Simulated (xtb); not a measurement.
# doublet CH5InSn+: levels of theory compared

We compute a comparison of 3 runs (GFN2-xTB, GFN0-xTB, GFN1-xTB) of doublet CH5InSn+. 

The calculation is run with xtb 6.7.1.

8 further runs of the same task are left out: 1 that didn't finish, 7 set aside as unsound or not needed.

## 1. The molecule

CH5InSn+ has 8 atoms, charge +1, and is taken as a doublet. The shape comes from GFN2-xTB, which is rough for such elements, and wasn't checked as a minimum. That shape belongs to the parent species and isn't relaxed for this state.

Bond lengths: C1–In2 2.285 Å, C1–Sn3 2.337 Å, C1–H4 1.092 Å, C1–H5 1.091 Å, In2–H6 1.921 Å, Sn3–H7 1.756 Å, Sn3–H8 1.757 Å. Angles: In2–C1–Sn3 108.9°, C1–In2–H6 170.5°, In2–C1–H4 97.0°, In2–C1–H5 97.3°, Sn3–C1–H4 118.9°, Sn3–C1–H5 120.4°, C1–Sn3–H7 84.8°, C1–Sn3–H8 81.0°, H4–C1–H5 109.2°, H7–Sn3–H8 89.8°.

## 2. Energy and forces at GFN2-xTB (run 1)

File geom.xyz:

```xyz
8
start
C     -0.44736000     0.01086000    -0.41602000
In    -0.19649000     2.04057000     0.60274000
Sn     0.96322000    -1.53737000     0.62171000
H     -1.52612000    -0.07793000    -0.27162000
H     -0.24751000     0.34316000    -1.43619000
H      0.17634000     3.58701000     1.68019000
H      1.64060000    -1.75566000    -0.98367000
H     -0.36268000    -2.61065000     0.20287000
```

Run with:

```sh
$ xtb geom.xyz --grad -c 1 -u 1 --parallel 1 > geom.out
```

The log of the run:

```text
* xtb version 6.7.1
[...]
          :  # basis functions                  29          :
[...]
          :  # electrons                        15          :
[...]
          :  Hamiltonian                  GFN2-xTB          :
[...]
          :  net charge                          1          :
          :  unpaired electrons                  1          :
[...]
   *** convergence criteria satisfied after 24 iterations ***
[...]
         ::                     SUMMARY                     ::
         :::::::::::::::::::::::::::::::::::::::::::::::::::::
         :: total energy              -7.464883823840 Eh    ::
         :: gradient norm              0.021832701341 Eh/a0 ::
         :: HOMO-LUMO gap              1.693768275306 eV    ::
         ::.................................................::
         :: SCC energy                -7.505894595617 Eh    ::
         :: -> isotropic ES            0.089359640635 Eh    ::
         :: -> anisotropic ES         -0.011043597461 Eh    ::
         :: -> anisotropic XC          0.003559182934 Eh    ::
         :: -> dispersion             -0.003818408523 Eh    ::
         :: repulsion energy           0.041010771777 Eh    ::
         :: add. restraining           0.000000000000 Eh    ::
         :: total charge               1.000000000000 e     ::
         :::::::::::::::::::::::::::::::::::::::::::::::::::::
[...]
         8        1.0000           -0.5561740             -15.1343 (HOMO)
         9                         -0.4939292             -13.4405 (LUMO)
[...]
     #   Z          covCN         q      C6AA      α(0)
     1   6 C        3.496    -0.174    25.840     7.555
     2  49 In       1.739     0.445   356.997    42.169
     3  50 Sn       2.751     0.210   388.758    38.990
     4   1 H        0.929     0.134     1.501     1.916
     5   1 H        0.929     0.141     1.452     1.884
     6   1 H        0.786     0.084     1.979     2.212
     7   1 H        0.909     0.074     2.043     2.236
     8   1 H        0.909     0.085     1.934     2.175
[...]
     #   Z sym  total        # sym  WBO       # sym  WBO       # sym  WBO
 ---------------------------------------------------------------------------
     1   6 C    3.702 --     4 H    0.906     5 H    0.899     3 Sn   0.783
                             2 In   0.748     6 H    0.297
     2  49 In   1.577 --     1 C    0.748     6 H    0.568
     3  50 Sn   2.378 --     1 C    0.783     7 H    0.729     8 H    0.719
     4   1 H    0.982 --     1 C    0.906
     5   1 H    0.980 --     1 C    0.899
     6   1 H    0.933 --     2 In   0.568     1 C    0.297
     7   1 H    0.925 --     3 Sn   0.729     8 H    0.134
     8   1 H    0.926 --     3 Sn   0.719     7 H    0.134
 ---------------------------------------------------------------------------
[...]
molecular dipole:
                 x           y           z       tot (Debye)
 q only:        0.110       1.081       0.600
   full:        0.190       1.913       1.257       5.838
molecular quadrupole (traceless):
[...]
          | TOTAL ENERGY               -7.464883823840 Eh   |
          | GRADIENT NORM               0.021832701341 Eh/α |
          | HOMO-LUMO GAP               1.693768275306 eV   |
           -------------------------------------------------
[...]
```

Standard error:

```text
normal termination of xtb
```

It took 0.029 s on 1 thread of Intel Xeon 6975P-C (Granite Rapids), shared host.

## 3. Energy and forces at GFN0-xTB (run 2)

File xtb.inp:

```
$chrg 1
$spin 1
$end
```

File start.xyz:

```xyz
8

C     -0.44736000     0.01086000    -0.41602000
In    -0.19649000     2.04057000     0.60274000
Sn     0.96322000    -1.53737000     0.62171000
H     -1.52612000    -0.07793000    -0.27162000
H     -0.24751000     0.34316000    -1.43619000
H      0.17634000     3.58701000     1.68019000
H      1.64060000    -1.75566000    -0.98367000
H     -0.36268000    -2.61065000     0.20287000
```

Run with:

```sh
$ xtb start.xyz --json --grad --gfn 0 --input xtb.inp > start.out
```

The log of the run:

```text
* xtb version 6.7.1
[...]
          :  # basis functions                  34          :
[...]
          :  # electrons                        15          :
[...]
 Zeroth order Hamiltonian       ...        0 min,  0.000 sec (  9.938%)
[...]
         ::                     SUMMARY                     ::
         :::::::::::::::::::::::::::::::::::::::::::::::::::::
         :: total energy              -6.812611208206 Eh    ::
         :: gradient norm              0.034561623434 Eh/a0 ::
         :: HOMO-LUMO gap              2.284508865341 eV    ::
         ::.................................................::
         :: H0 energy                 -8.146708122706 Eh    ::
         :: repulsion energy           0.048539588842 Eh    ::
         :: electrostat energy         1.286961012261 Eh    ::
         :: -> Gsolv                   0.000000000000 Eh    ::
         ::    -> Gsasa                0.000000000000 Eh    ::
         ::    -> Gshift               0.000000000000 Eh    ::
         :: dispersion energy         -0.001403686603 Eh    ::
         :: short-range corr.          0.000000000000 Eh    ::
         :: add. restraining           0.000000000000 Eh    ::
         :: total charge               1.000000000000 e     ::
         :::::::::::::::::::::::::::::::::::::::::::::::::::::
[...]
         8        1.0852           -0.4365893             -11.8802 (HOMO)
         9                         -0.3526351              -9.5957 (LUMO)
[...]
     #   Z          covCN         q      C6AA      α(0)
     1   6 C        3.496    -0.477    37.280     9.133
     2  49 In       1.739     0.369   395.008    43.674
     3  50 Sn       2.751     0.518   373.780    38.159
     4   1 H        0.929     0.217     1.015     1.576
     5   1 H        0.929     0.218     1.010     1.571
     6   1 H        0.786     0.086     1.958     2.201
     7   1 H        0.909     0.032     2.563     2.504
     8   1 H        0.909     0.036     2.508     2.477
[...]
     #   Z sym  total        # sym  WBO       # sym  WBO       # sym  WBO
 ---------------------------------------------------------------------------
     1   6 C    3.390 --     4 H    0.950     5 H    0.950     3 Sn   0.840
                             2 In   0.516
     2  49 In   1.461 --     6 H    0.751     1 C    0.516
     3  50 Sn   2.701 --     7 H    0.893     8 H    0.872     1 C    0.840
     4   1 H    0.988 --     1 C    0.950
     5   1 H    0.988 --     1 C    0.950
     6   1 H    0.854 --     2 In   0.751
     7   1 H    0.948 --     3 Sn   0.893
     8   1 H    0.946 --     3 Sn   0.872
 ---------------------------------------------------------------------------
[...]
          | TOTAL ENERGY               -6.812611208206 Eh   |
          | GRADIENT NORM               0.034561623434 Eh/α |
          | HOMO-LUMO GAP               2.284508865341 eV   |
           -------------------------------------------------
[...]
```

Standard error:

```text
normal termination of xtb
```

It took 0.029 s on 1 thread of Intel Xeon 6975P-C (Granite Rapids), shared host.

## 4. Energy and gradient at GFN1-xTB (run 3)

File struc.tmol:

```
$coord
     -0.845387879113      0.020522425713     -0.786163862367  c
     -0.371312286228      3.856118438128      1.139013524357  in
      1.820221997762     -2.905208252216      1.174861628941  sn
     -2.883948833314     -0.147266356892     -0.513287409971  h
     -0.467726113106      0.648478416927     -2.714005762926  h
      0.333234304817      6.778466506294      3.175098937335  h
      3.100284680061     -3.317716567960     -1.858866897011  h
     -0.685365870879     -4.933413507254      0.383368738903  h
$end
```

Run with:

```sh
$ xtb struc.tmol --chrg 1 --uhf 1 --grad --gfn1 > run.log 2> xtb.err
```

The log of the run:

```text
* xtb version 6.7.1
[...]
[WARNING] Please study the warnings concerning your input carefully
-1- prog_main_parseArguments: The use of '--gfn1' is discouraged, please use '--gfn 1' next time
########################################################################
[...]
          :  # basis functions                  34          :
[...]
          :  # electrons                        15          :
[...]
          :  Hamiltonian                  GFN1-xTB          :
[...]
          :  net charge                          1          :
          :  unpaired electrons                  1          :
[...]
   *** convergence criteria satisfied after 14 iterations ***
[...]
         ::                     SUMMARY                     ::
         :::::::::::::::::::::::::::::::::::::::::::::::::::::
         :: total energy              -8.280767953565 Eh    ::
         :: gradient norm              0.043005352339 Eh/a0 ::
         :: HOMO-LUMO gap              3.045964162244 eV    ::
         ::.................................................::
         :: SCC energy                -8.321310679070 Eh    ::
         :: -> electrostatic           0.079902520656 Eh    ::
         :: repulsion energy           0.042988271971 Eh    ::
         :: dispersion energy         -0.002445546466 Eh    ::
         :: halogen bond corr.         0.000000000000 Eh    ::
         :: add. restraining           0.000000000000 Eh    ::
         :: total charge               1.000000000000 e     ::
         :::::::::::::::::::::::::::::::::::::::::::::::::::::
[...]
         8        1.0000           -0.5627039             -15.3120 (HOMO)
         9                         -0.4507668             -12.2660 (LUMO)
[...]
     #   Z sym  total        # sym  WBO       # sym  WBO       # sym  WBO
 ---------------------------------------------------------------------------
     1   6 c    3.742 --     4 h    0.950     5 h    0.944     3 sn   0.789
                             2 in   0.640     6 h    0.322
     2  49 in   1.409 --     1 c    0.640     6 h    0.588
     3  50 sn   2.346 --     1 c    0.789     7 h    0.739     8 h    0.731
     4   1 h    1.002 --     1 c    0.950
     5   1 h    1.000 --     1 c    0.944
     6   1 h    0.972 --     2 in   0.588     1 c    0.322
     7   1 h    0.949 --     3 sn   0.739     8 h    0.122
     8   1 h    0.944 --     3 sn   0.731     7 h    0.122
 ---------------------------------------------------------------------------
[...]
          | TOTAL ENERGY               -8.280767953565 Eh   |
          | GRADIENT NORM               0.043005352339 Eh/α |
          | HOMO-LUMO GAP               3.045964162244 eV   |
           -------------------------------------------------
[...]
```

Standard error:

```text
normal termination of xtb
```

Run time: 0.029 s. Hardware: 1 thread of Intel Xeon 6975P-C (Granite Rapids), shared host.

## 5. The series

| run | level | energy (Eh) | HOMO energy (eV) | LUMO energy (eV) | dispersion energy (kJ/mol) | wall time |
| --- | --- | --- | --- | --- | --- | --- |
| 1 | GFN2-xTB | -7.464884 | -15.13 | -13.44 | -10.03 | 0.029 s |
| 2 | GFN0-xTB | -6.812611 | -11.88 | -9.60 | -3.69 | 0.029 s |
| 3 | GFN1-xTB | -8.280768 | -15.31 | -12.27 | -6.42 | 0.029 s |

## 6. Outcome

| quantity | value |
| --- | --- |
| run 3: total energy | -8.28077 Eh |
| run 3: HOMO energy (partly filled) | -15.31 eV |
| run 3: LUMO energy | -12.27 eV |
| run 3: dispersion energy | -6.42 kJ/mol |
| run 3: largest force on an atom | 1.631 eV/Å |

Force-field and semi-empirical energies have zeros of their own, so their totals don't compare. All runs together took 0.087 s, the longest 0.029 s.
